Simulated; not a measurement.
**CsCl: LDA, GGA and meta-GGA on one cell**

Aim: hold the geometry of CsCl and change the functional (LDA, PBEsol, r²SCAN), with LAPW and PAW, to see how pressure and electronic structure move. Some runs scale the volume too.

Computed with an electronic-structure code (DFT, scalar-relativistic, functionals as named in each step, unless a step's input says otherwise).

1 further run of the same task is left out (set aside as unsound or not needed).

## (1) The system as given

Symmetry: Fm-3m, No. 225, cubic system. Conventional cell: a = 7.074 Å, b = 7.074 Å, c = 7.074 Å, α = 90.00°, β = 90.00°, γ = 90.00°. Cs (site symmetry m-3m) is surrounded by 6 Cl at 3.54 Å. Cl (site symmetry m-3m) has 6 Cs at 3.54 Å as nearest neighbours.

As a file:

```xyz
2
Lattice="0.0000 3.5369 3.5369 3.5369 0.0000 3.5369 3.5369 3.5369 0.0000" Properties=species:S:1:pos:R:3 pbc="T T T"
Cs    0.0000    0.0000    0.0000
Cl    3.5369    3.5369    3.5369
```

Atoms are numbered in the order of the input: Cs1, Cl2.

## (2) LDA, LAPW

input.yaml reads:

```yaml
crystal:
  lattice:
    - [0.0, 3.5369224654, 3.5369224654]
    - [3.5369224654, 0.0, 3.5369224654]
    - [3.5369224654, 3.5369224654, 0.0]
  atoms:
    - { symbol: Cs, position: [0.0, 0.0, 0.0] }
    - { symbol: Cl, position: [0.5, 0.5, 0.5] }
kpoints:
  mp_grid: { grid: [12, 12, 12] }
  band_path:
    path:
      - [0.0, 0.0, 0.0]
      - [0.5, 0.0, 0.5]
      - [0.625, 0.25, 0.625]
      - [0.375, 0.375, 0.75]
      - [0.0, 0.0, 0.0]
      - [0.5, 0.5, 0.5]
      - [0.5, 0.25, 0.75]
      - [0.5, 0.0, 0.5]
    npoints: 5
scf:
  occupations: { method: fermi_dirac, width: 0.05 }
hamiltonian:
  xc: lda
  pseudopotentials: { kind: all_electron, lapw: { basis_error: 0.0005 } }
output:
  forces: true
  stress: true
  eigenvalues: true
```

The program printed, cut to the lines that bear on the results:

```text
LAPW: plane waves up to 5.643 Å⁻¹, error target 5.0e-4 eV per atom; small_component_spin mean_spin; Cl in spheres of 1.724 Å, 13 of its electrons in bands, Dirac shells []; Cs in spheres of 1.813 Å, 27 of its electrons in bands, Dirac shells []
[...]
Pseudopotentials: kind: all_electron
Pseudopotential: Cs, LAPW, valence charge 27, Koelling and Harmon's equation, gaussian nucleus
Pseudopotential: Cl, LAPW, valence charge 13, Koelling and Harmon's equation, gaussian nucleus
Functional definition: SPW92
[...]
Crystal: 2 atoms, lattice volume = 88.493 Å³
Basis set: ecut = 121.30673272585081 eV, 283 PW (Γ), exchange–correlation at level 2
Bands: 24, of which v1, the nominal top of the filled ones, is band 20 counted from 1 (19 counted from 0)
Symmetry: 48 space group operations
Space group: Fm-3m (ITA 225), of the structure as read, at distance tolerance 4.5e-5 Å
k-points: 72 of 1728
[...]
SCF iter   1: F=—  HF=-224246.876377 eV  |F-HF|=—  |Δ(HF+E_count)|=         —  Δρ=1.44e-2  dr2=5.37e-1  ethr=1.34e-3  ⟨swp⟩=2.6  Hψ=10716  notcnv=0
[...]
SCF iter   7: F=-224246.424418 eV  HF=-224246.424418 eV  |F-HF|=4.42e-9  |Δ(HF+E_count)|=   1.46e-8  Δρ=9.16e-7  dr2=2.13e-9  ethr=5.43e-10  ⟨swp⟩=2.3  Hψ=5639  notcnv=0
[...]
the search or the solves at the SCF's close seem to have found levels that the self-consistency loop had missed (the run counts 1). By its estimate they hold under 1e-12 electrons; where the run keeps them, the occupations were computed again with them
NSCF: frozen V_eff on 36 k-points
SCF converged after 7 iterations
Free energy (F): -224246.424418 eV
[...]
E sigma→0 (E₀):  -224246.424418 eV
Fermi energy:    4.609189 eV
[...]
--- Forces (eV/Å), atoms counted from 1 ---
  atom   1  Cs    -0.00000000     0.00000000     0.00000000
  atom   2  Cl     0.00000000    -0.00000000     0.00000000
[...]
--- Stress (GPa, compression-positive) ---
       -1.925925      -0.000000      -0.000000
       -0.000000      -1.925925      -0.000000
       -0.000000      -0.000000      -1.925925
  P = ⅓ Tr σ = -1.9259 GPa (-19.259 kbar)
--- Band table (eV; the first three rows and the last of 72) ---
  k-point 0: bands = ["-209.4115", "-179.6259", "-179.6259", "-179.6259", "-150.1919", "-150.1919", "-150.1919", "-64.0475", "-64.0475", "-64.0475", "-64.0453", "-64.0453", "-16.7637", "-9.5291", "-3.4151", "-3.4151", "-3.4151", "2.2374", "2.2374", "2.2374", "6.6672", "9.0407", "9.0407", "9.0407"]
[...]
```

Wall time 15 s (1 thread, shared host).

This run gives: pressure -1.93 GPa; gap 4.42 eV.

## (3) LDA, PAW

Changes to input.yaml since step 2:

```diff
@@ -25,3 +25,3 @@
   xc: lda
-  pseudopotentials: { kind: all_electron, lapw: { basis_error: 0.0005 } }
+  pseudopotentials: { kind: paw }
 output:
@@ -30 +30,2 @@
   eigenvalues: true
+  efg: { contact_densities: true }
```

The program printed, cut to the lines that bear on the results:

```text
Cs: output.efg is read without spin–orbit coupling, which moves field gradients at and beside such atoms by some per cent and up to a factor of two; PAW files take it under magnetization.noncollinear and magnetization.spin_orbit
[...]
Pseudopotentials: kind: paw
Pseudopotential: Cs, paw, valence charge 9, recommended cutoff 420 eV (normal)
Pseudopotential: Cl, paw, valence charge 7, recommended cutoff 420 eV (normal)
[... 1 set-up line as earlier in the session ...]
[...]
Crystal: 2 atoms, lattice volume = 88.493 Å³
Basis set: ecut = 420 eV, 1759 PW (Γ)
Bands: 12, of which v1, the nominal top of the filled ones, is band 8 counted from 1 (7 counted from 0)
[... 2 set-up lines as earlier in the session ...]
k-points: 72 of 1728
[...]
Fermi energy:    3.032682 eV
[...]
--- Forces (eV/Å), atoms counted from 1 ---
  atom   1  Cs    -0.00000000     0.00000000     0.00000000
  atom   2  Cl     0.00000000    -0.00000000     0.00000000
[...]
--- Stress (GPa, compression-positive) ---
       -1.927545       0.000000      -0.000000
       -0.000000      -1.927545       0.000000
       -0.000000       0.000000      -1.927545
  P = ⅓ Tr σ = -1.9275 GPa (-19.275 kbar)
--- PAW observables at the nuclei: V_zz in 10²¹ V/m², potentials from the cell's mean, atoms counted from 1 ---
  atom   1  Cs V_zz =    -0.000000   η = 0.0000   by run symmetry: forbidden
            electrostatic potential = -9371.720596 V   contact ρ = 1893240.824094 e/Å³
  atom   2  Cl V_zz =    +0.000000   η = 0.0000   by run symmetry: forbidden
            electrostatic potential = -1774.147509 V   contact ρ = 23904.820593 e/Å³
--- Band table (eV; the first three rows and the last of 72) ---
  k-point 0: bands = ["-18.3423", "-11.1109", "-4.9910", "-4.9910", "-4.9910", "0.6614", "0.6614", "0.6614", "5.0901", "7.4649", "7.4649", "7.4649"]
[...]
```

Run time: 7.7 s. Hardware: 1 thread, shared host.

Read from it: pressure -1.93 GPa; gap 4.42 eV.

## (4) LDA, LAPW, volume × 1.04

input.yaml reads:

```yaml
crystal:
  lattice:
    - [0.0, 3.5834662564, 3.5834662564]
    - [3.5834662564, 0.0, 3.5834662564]
    - [3.5834662564, 3.5834662564, 0.0]
  atoms:
    - { symbol: Cs, position: [0.0, 0.0, 0.0] }
    - { symbol: Cl, position: [0.5, 0.5, 0.5] }
kpoints:
  mp_grid: { grid: [12, 12, 12] }
scf:
  occupations: { method: fermi_dirac, width: 0.05 }
hamiltonian:
  xc: lda
  pseudopotentials: { kind: all_electron, lapw: { basis_error: 0.0005 } }
output:
  forces: true
  stress: true
  eigenvalues: true
```

The program printed, cut to the lines that bear on the results:

```text
LAPW: plane waves up to 5.564 Å⁻¹, error target 5.0e-4 eV per atom; small_component_spin mean_spin; Cl in spheres of 1.749 Å, 13 of its electrons in bands, Dirac shells []; Cs in spheres of 1.835 Å, 27 of its electrons in bands, Dirac shells []
[...]
[... 4 set-up lines as earlier in the session ...]
[...]
Crystal: 2 atoms, lattice volume = 92.032 Å³
Basis set: ecut = 117.9580596594102 eV, 283 PW (Γ), exchange–correlation at level 2
Bands: 24, of which v1, the nominal top of the filled ones, is band 20 counted from 1 (19 counted from 0)
[... 2 set-up lines as earlier in the session ...]
k-points: 72 of 1728
[...]
SCF iter   1: F=—  HF=-224246.848029 eV  |F-HF|=—  |Δ(HF+E_count)|=         —  Δρ=1.40e-2  dr2=5.44e-1  ethr=1.36e-3  ⟨swp⟩=2.5  Hψ=10727  notcnv=0
[...]
SCF iter   7: F=-224246.378663 eV  HF=-224246.378663 eV  |F-HF|=4.31e-9  |Δ(HF+E_count)|=   2.24e-8  Δρ=6.92e-7  dr2=1.30e-9  ethr=5.16e-10  ⟨swp⟩=2.2  Hψ=5635  notcnv=0
[...]
SCF converged after 7 iterations
Free energy (F): -224246.378663 eV
[...]
E sigma→0 (E₀):  -224246.378663 eV
Fermi energy:    4.255018 eV
[...]
--- Forces (eV/Å), atoms counted from 1 ---
  atom   1  Cs    -0.00000000     0.00000000     0.00000000
  atom   2  Cl     0.00000000    -0.00000000    -0.00000000
[...]
--- Stress (GPa, compression-positive) ---
       -2.200725      -0.000000       0.000000
       -0.000000      -2.200725      -0.000000
        0.000000      -0.000000      -2.200725
  P = ⅓ Tr σ = -2.2007 GPa (-22.007 kbar)
--- Band table (eV; the first three rows and the last of 72) ---
[... band rows left out ...]
[...]
```

It took 12 s on 1 thread, shared host.

In short: pressure -2.20 GPa; gap on the k mesh 4.32 eV.

## (5) LDA, PAW, volume × 1.04

Changes to input.yaml since step 4:

```diff
@@ -14,3 +14,3 @@
   xc: lda
-  pseudopotentials: { kind: all_electron, lapw: { basis_error: 0.0005 } }
+  pseudopotentials: { kind: paw }
 output:
@@ -19 +19,2 @@
   eigenvalues: true
+  efg: { contact_densities: true }
```

The program printed, cut to the lines that bear on the results:

```text
Cs: output.efg is read without spin–orbit coupling, which moves field gradients at and beside such atoms by some per cent and up to a factor of two; PAW files take it under magnetization.noncollinear and magnetization.spin_orbit
[...]
[... 4 set-up lines as earlier in the session ...]
[...]
Crystal: 2 atoms, lattice volume = 92.032 Å³
Basis set: ecut = 420 eV, 1807 PW (Γ)
Bands: 12, of which v1, the nominal top of the filled ones, is band 8 counted from 1 (7 counted from 0)
[... 2 set-up lines as earlier in the session ...]
k-points: 72 of 1728
[...]
Fermi energy:    2.739114 eV
[...]
--- Forces (eV/Å), atoms counted from 1 ---
  atom   1  Cs    -0.00000000     0.00000000     0.00000000
  atom   2  Cl     0.00000000     0.00000000     0.00000000
[...]
--- Stress (GPa, compression-positive) ---
       -2.202211      -0.000000      -0.000000
       -0.000000      -2.202211      -0.000000
       -0.000000       0.000000      -2.202211
  P = ⅓ Tr σ = -2.2022 GPa (-22.022 kbar)
--- PAW observables at the nuclei: V_zz in 10²¹ V/m², potentials from the cell's mean, atoms counted from 1 ---
  atom   1  Cs V_zz =    -0.000000   η = 0.0000   by run symmetry: forbidden
            electrostatic potential = -9371.306479 V   contact ρ = 1893240.184583 e/Å³
  atom   2  Cl V_zz =    +0.000000   η = 0.0000   by run symmetry: forbidden
            electrostatic potential = -1773.844615 V   contact ρ = 23904.865455 e/Å³
--- Band table (eV; the first three rows and the last of 72) ---
  k-point 0: bands = ["-18.6730", "-11.3244", "-5.3252", "-5.3252", "-5.3252", "0.4262", "0.4262", "0.4262", "4.7476", "7.1939", "7.1939", "7.1939"]
[...]
```

Wall time 6.2 s (1 thread, shared host).

This run gives: pressure -2.20 GPa; gap on the k mesh 4.32 eV.

## (6) PBEsol, LAPW

input.yaml reads:

```yaml
crystal:
  lattice:
    - [0.0, 3.5369224654, 3.5369224654]
    - [3.5369224654, 0.0, 3.5369224654]
    - [3.5369224654, 3.5369224654, 0.0]
  atoms:
    - { symbol: Cs, position: [0.0, 0.0, 0.0] }
    - { symbol: Cl, position: [0.5, 0.5, 0.5] }
kpoints:
  mp_grid: { grid: [12, 12, 12] }
  band_path:
    path:
      - [0.0, 0.0, 0.0]
      - [0.5, 0.0, 0.5]
      - [0.625, 0.25, 0.625]
      - [0.375, 0.375, 0.75]
      - [0.0, 0.0, 0.0]
      - [0.5, 0.5, 0.5]
      - [0.5, 0.25, 0.75]
      - [0.5, 0.0, 0.5]
    npoints: 5
scf:
  occupations: { method: fermi_dirac, width: 0.05 }
hamiltonian:
  xc: pbesol
  pseudopotentials: { kind: all_electron, lapw: { basis_error: 0.0005 } }
output:
  forces: true
  stress: true
  eigenvalues: true
```

The program printed, cut to the lines that bear on the results:

```text
LAPW: plane waves up to 5.647 Å⁻¹, error target 5.0e-4 eV per atom; small_component_spin mean_spin; Cl in spheres of 1.725 Å, 13 of its electrons in bands, Dirac shells []; Cs in spheres of 1.811 Å, 27 of its electrons in bands, Dirac shells []
[...]
[... 3 set-up lines as earlier in the session ...]
Functional definition: PBEsol
[...]
Crystal: 2 atoms, lattice volume = 88.493 Å³
Basis set: ecut = 121.50225045520337 eV, 283 PW (Γ), exchange–correlation at level 2
Bands: 24, of which v1, the nominal top of the filled ones, is band 20 counted from 1 (19 counted from 0)
[... 2 set-up lines as earlier in the session ...]
k-points: 72 of 1728
[...]
the search or the solves at the SCF's close seem to have found levels that the self-consistency loop had missed (the run counts 1). By its estimate they hold under 1e-12 electrons; where the run keeps them, the occupations were computed again with them
NSCF: frozen V_eff on 36 k-points
SCF converged after 7 iterations
Free energy (F): -224343.888512 eV
[...]
E sigma→0 (E₀):  -224343.888512 eV
Fermi energy:    4.962880 eV
[...]
--- Forces (eV/Å), atoms counted from 1 ---
  atom   1  Cs    -0.00000000     0.00000000     0.00000000
  atom   2  Cl     0.00000000    -0.00000000     0.00000000
[...]
--- Stress (GPa, compression-positive) ---
       -0.909386       0.000000       0.000000
        0.000000      -0.909386      -0.000000
        0.000000      -0.000000      -0.909386
  P = ⅓ Tr σ = -0.9094 GPa (-9.094 kbar)
--- Band table (eV; the first three rows and the last of 72) ---
[... band rows left out ...]
[...]
```

Wall time 15 s (1 thread, shared host).

This run gives: pressure -0.91 GPa; gap 4.72 eV.

## (7) PBEsol, PAW

Changes to input.yaml since step 6:

```diff
@@ -25,3 +25,3 @@
   xc: pbesol
-  pseudopotentials: { kind: all_electron, lapw: { basis_error: 0.0005 } }
+  pseudopotentials: { kind: paw }
 output:
@@ -30 +30,2 @@
   eigenvalues: true
+  efg: { contact_densities: true }
```

The program printed, cut to the lines that bear on the results:

```text
Cs: output.efg is read without spin–orbit coupling, which moves field gradients at and beside such atoms by some per cent and up to a factor of two; PAW files take it under magnetization.noncollinear and magnetization.spin_orbit
[...]
[... 4 set-up lines as earlier in the session ...]
[...]
Crystal: 2 atoms, lattice volume = 88.493 Å³
Basis set: ecut = 420 eV, 1759 PW (Γ), exchange–correlation on 72×72×72 points (8 copies of the dense FFT grid, shifted against one another)
Bands: 12, of which v1, the nominal top of the filled ones, is band 8 counted from 1 (7 counted from 0)
[... 2 set-up lines as earlier in the session ...]
k-points: 72 of 1728
[...]
Fermi energy:    3.388326 eV
[...]
--- Forces (eV/Å), atoms counted from 1 ---
  atom   1  Cs    -0.00000000     0.00000000    -0.00000000
  atom   2  Cl     0.00000000    -0.00000000     0.00000000
[...]
--- Stress (GPa, compression-positive) ---
       -0.910825      -0.000000       0.000000
       -0.000000      -0.910825       0.000000
       -0.000000       0.000000      -0.910825
  P = ⅓ Tr σ = -0.9108 GPa (-9.108 kbar)
--- PAW observables at the nuclei: V_zz in 10²¹ V/m², potentials from the cell's mean, atoms counted from 1 ---
  atom   1  Cs V_zz =    -0.000000   η = 0.0000   by run symmetry: forbidden
            electrostatic potential = -9371.455915 V   contact ρ = 1897983.233595 e/Å³
  atom   2  Cl V_zz =    -0.000000   η = 0.0000   by run symmetry: forbidden
            electrostatic potential = -1773.976853 V   contact ρ = 24016.635214 e/Å³
--- Band table (eV; the first three rows and the last of 72) ---
  k-point 0: bands = ["-18.1229", "-10.9477", "-4.8239", "-4.8239", "-4.8239", "0.8657", "0.8657", "0.8657", "5.5958", "7.8255", "7.8255", "7.8255"]
[...]
```

Wall time 8 s (1 thread, shared host).

Read from it: pressure -0.91 GPa; gap 4.72 eV.

## (8) r²SCAN, LAPW

Changes to input.yaml since step 7:

```diff
@@ -24,4 +24,4 @@
 hamiltonian:
-  xc: pbesol
-  pseudopotentials: { kind: paw }
+  xc: r2scan
+  pseudopotentials: { kind: all_electron, lapw: { basis_error: 0.0005 } }
 output:
@@ -30,2 +30 @@
   eigenvalues: true
-  efg: { contact_densities: true }
```

The program printed, cut to the lines that bear on the results:

```text
LAPW: plane waves up to 5.664 Å⁻¹, error target 5.0e-4 eV per atom; small_component_spin mean_spin; Cl in spheres of 1.725 Å, 13 of its electrons in bands, Dirac shells []; Cs in spheres of 1.812 Å, 27 of its electrons in bands, Dirac shells []
[...]
[... 3 set-up lines as earlier in the session ...]
Functional definition: r2SCAN
[...]
Crystal: 2 atoms, lattice volume = 88.493 Å³
Basis set: ecut = 122.20799733342805 eV, 283 PW (Γ), exchange–correlation at level 3
Bands: 24, of which v1, the nominal top of the filled ones, is band 20 counted from 1 (19 counted from 0)
[... 2 set-up lines as earlier in the session ...]
k-points: 72 of 1728
[...]
the basis was enlarged: its passes take 3.1 MiB over the memory plan, 1 of 1 planned eigensolver slots
[...]
SCF iter   7: F=-224480.041223 eV  HF=-224480.041223 eV  |F-HF|=6.11e-10  |Δ(HF+E_count)|=   1.54e-8  Δρ=2.97e-7  dr2=7.52e-11  dr2_τ=1.56e-8  ethr=6.46e-12  ⟨swp⟩=3.0  Hψ=6040  notcnv=0
[...]
NSCF: frozen V_eff on 36 k-points
SCF converged after 7 iterations
Free energy (F): -224480.041223 eV
[...]
E sigma→0 (E₀):  -224480.041223 eV
Fermi energy:    5.001931 eV
[...]
--- Forces (eV/Å), atoms counted from 1 ---
  atom   1  Cs    -0.00000000    -0.00000000     0.00000000
  atom   2  Cl     0.00000000    -0.00000000     0.00000000
[...]
--- Stress (GPa, compression-positive) ---
       -0.379159       0.000000       0.000000
        0.000000      -0.379159      -0.000000
        0.000000      -0.000000      -0.379159
  P = ⅓ Tr σ = -0.3792 GPa (-3.792 kbar)
--- Band table (eV; the first three rows and the last of 72) ---
[... band rows left out ...]
[...]
```

Run time: 18 s. Hardware: 1 thread, shared host.

In short: pressure -0.38 GPa; gap 5.40 eV.

## (9) r²SCAN, PAW

Changes to input.yaml since step 8:

```diff
@@ -25,3 +25,3 @@
   xc: r2scan
-  pseudopotentials: { kind: all_electron, lapw: { basis_error: 0.0005 } }
+  pseudopotentials: { kind: paw }
 output:
@@ -30 +30,2 @@
   eigenvalues: true
+  efg: { contact_densities: true }
```

The program printed, cut to the lines that bear on the results:

```text
Cs: output.efg is read without spin–orbit coupling, which moves field gradients at and beside such atoms by some per cent and up to a factor of two; PAW files take it under magnetization.noncollinear and magnetization.spin_orbit
[...]
[... 1 set-up line as earlier in the session ...]
Pseudopotential: Cs, paw, valence charge 9, recommended cutoff 500 eV (meta_gga)
Pseudopotential: Cl, paw, valence charge 7, recommended cutoff 500 eV (meta_gga)
[... 1 set-up line as earlier in the session ...]
[...]
Crystal: 2 atoms, lattice volume = 88.493 Å³
Basis set: ecut = 500 eV, 2229 PW (Γ), exchange–correlation on 160×160×160 points (64 copies of the dense FFT grid, shifted against one another)
Bands: 12, of which v1, the nominal top of the filled ones, is band 8 counted from 1 (7 counted from 0)
[... 2 set-up lines as earlier in the session ...]
k-points: 72 of 1728
[...]
Fermi energy:    3.429130 eV
[...]
--- Forces (eV/Å), atoms counted from 1 ---
  atom   1  Cs    -0.00000000     0.00000000    -0.00000000
  atom   2  Cl     0.00000000    -0.00000000    -0.00000000
[...]
--- Stress (GPa, compression-positive) ---
       -0.379550       0.000000      -0.000000
        0.000000      -0.379550      -0.000000
       -0.000000      -0.000000      -0.379550
  P = ⅓ Tr σ = -0.3795 GPa (-3.795 kbar)
--- PAW observables at the nuclei: V_zz in 10²¹ V/m², potentials from the cell's mean, atoms counted from 1 ---
  atom   1  Cs V_zz =    +0.000000   η = 0.0000   by run symmetry: forbidden
            electrostatic potential = -9370.671627 V   contact ρ = 1899489.764653 e/Å³
  atom   2  Cl V_zz =    -0.000000   η = 0.0000   by run symmetry: forbidden
            electrostatic potential = -1773.689736 V   contact ρ = 24059.760788 e/Å³
--- Band table (eV; the first three rows and the last of 72) ---
  k-point 0: bands = ["-18.8939", "-11.8231", "-5.2570", "-5.2570", "-5.2570", "0.5603", "0.5603", "0.5603", "5.9795", "8.1386", "8.1386", "8.1386"]
[...]
```

Wall time 16 s (1 thread, shared host).

In short: pressure -0.38 GPa; gap 5.41 eV.

## (10) Functionals side by side

| run | pressure (GPa) | gap on the k mesh (eV) | SCF cycles, all passes |
| --- | --- | --- | --- |
| LDA, LAPW | -1.93 | 4.42 | 7 |
| LDA, PAW | -1.93 | 4.42 | 6 |
| LDA, LAPW, volume × 1.04 | -2.20 | 4.32 | 7 |
| LDA, PAW, volume × 1.04 | -2.20 | 4.32 | 6 |
| PBEsol, LAPW | -0.91 | 4.72 | 7 |
| PBEsol, PAW | -0.91 | 4.72 | 6 |
| r²SCAN, LAPW | -0.38 | 5.40 | 7 |
| r²SCAN, PAW | -0.38 | 5.41 | 6 |

Highest filled and lowest empty level at the labelled points (eV from each run's valence-band top):

```tsv
point	LDA top	LDA bottom	PBEsol top	PBEsol bottom	r²SCAN top	r²SCAN bottom
Γ	-0.01	4.42	-0.01	4.72	-0.01	5.40
X	0.00	5.24	0.00	5.46	0.00	5.94
U	-0.04	5.91	-0.04	6.13	-0.03	6.62
K	-0.04	5.91	-0.04	6.13	-0.03	6.62
Γ	-0.01	4.42	-0.01	4.72	-0.01	5.40
L	-0.34	6.59	-0.33	6.81	-0.32	7.35
W	-0.03	6.55	-0.03	6.77	-0.03	7.28
X	0.00	5.24	0.00	5.46	0.00	5.94
```

## (11) What came out

```
                          quantity      value
              pressure, LDA (LAPW)  -1.93 GPa
           pressure, PBEsol (LAPW)  -0.91 GPa
           pressure, r²SCAN (LAPW)  -0.38 GPa
pressure, LDA, LAPW, volume × 1.04  -2.20 GPa
                          gap, LDA    4.42 eV
                       gap, PBEsol    4.72 eV
                       gap, r²SCAN    5.40 eV
```

What this shows: LAPW pressures run LDA (-1.9 GPa) < PBEsol (-0.9 GPa) < r²SCAN (-0.4 GPa); a lower pressure means a smaller equilibrium volume. Gaps: LDA 4.42, PBEsol 4.72, r²SCAN 5.40 eV. These are Kohn-Sham gaps without spin-orbit coupling, though the cell holds Cs, where it can shift gaps by tenths of an eV. Over the pairs set side by side here (LDA, LDA, PBEsol, r²SCAN), PAW stays within 0.01 GPa of LAPW. Spin-orbit coupling is left out, though the cell holds Cs; in elements this heavy it can shift bands and gaps by tenths of an eV.
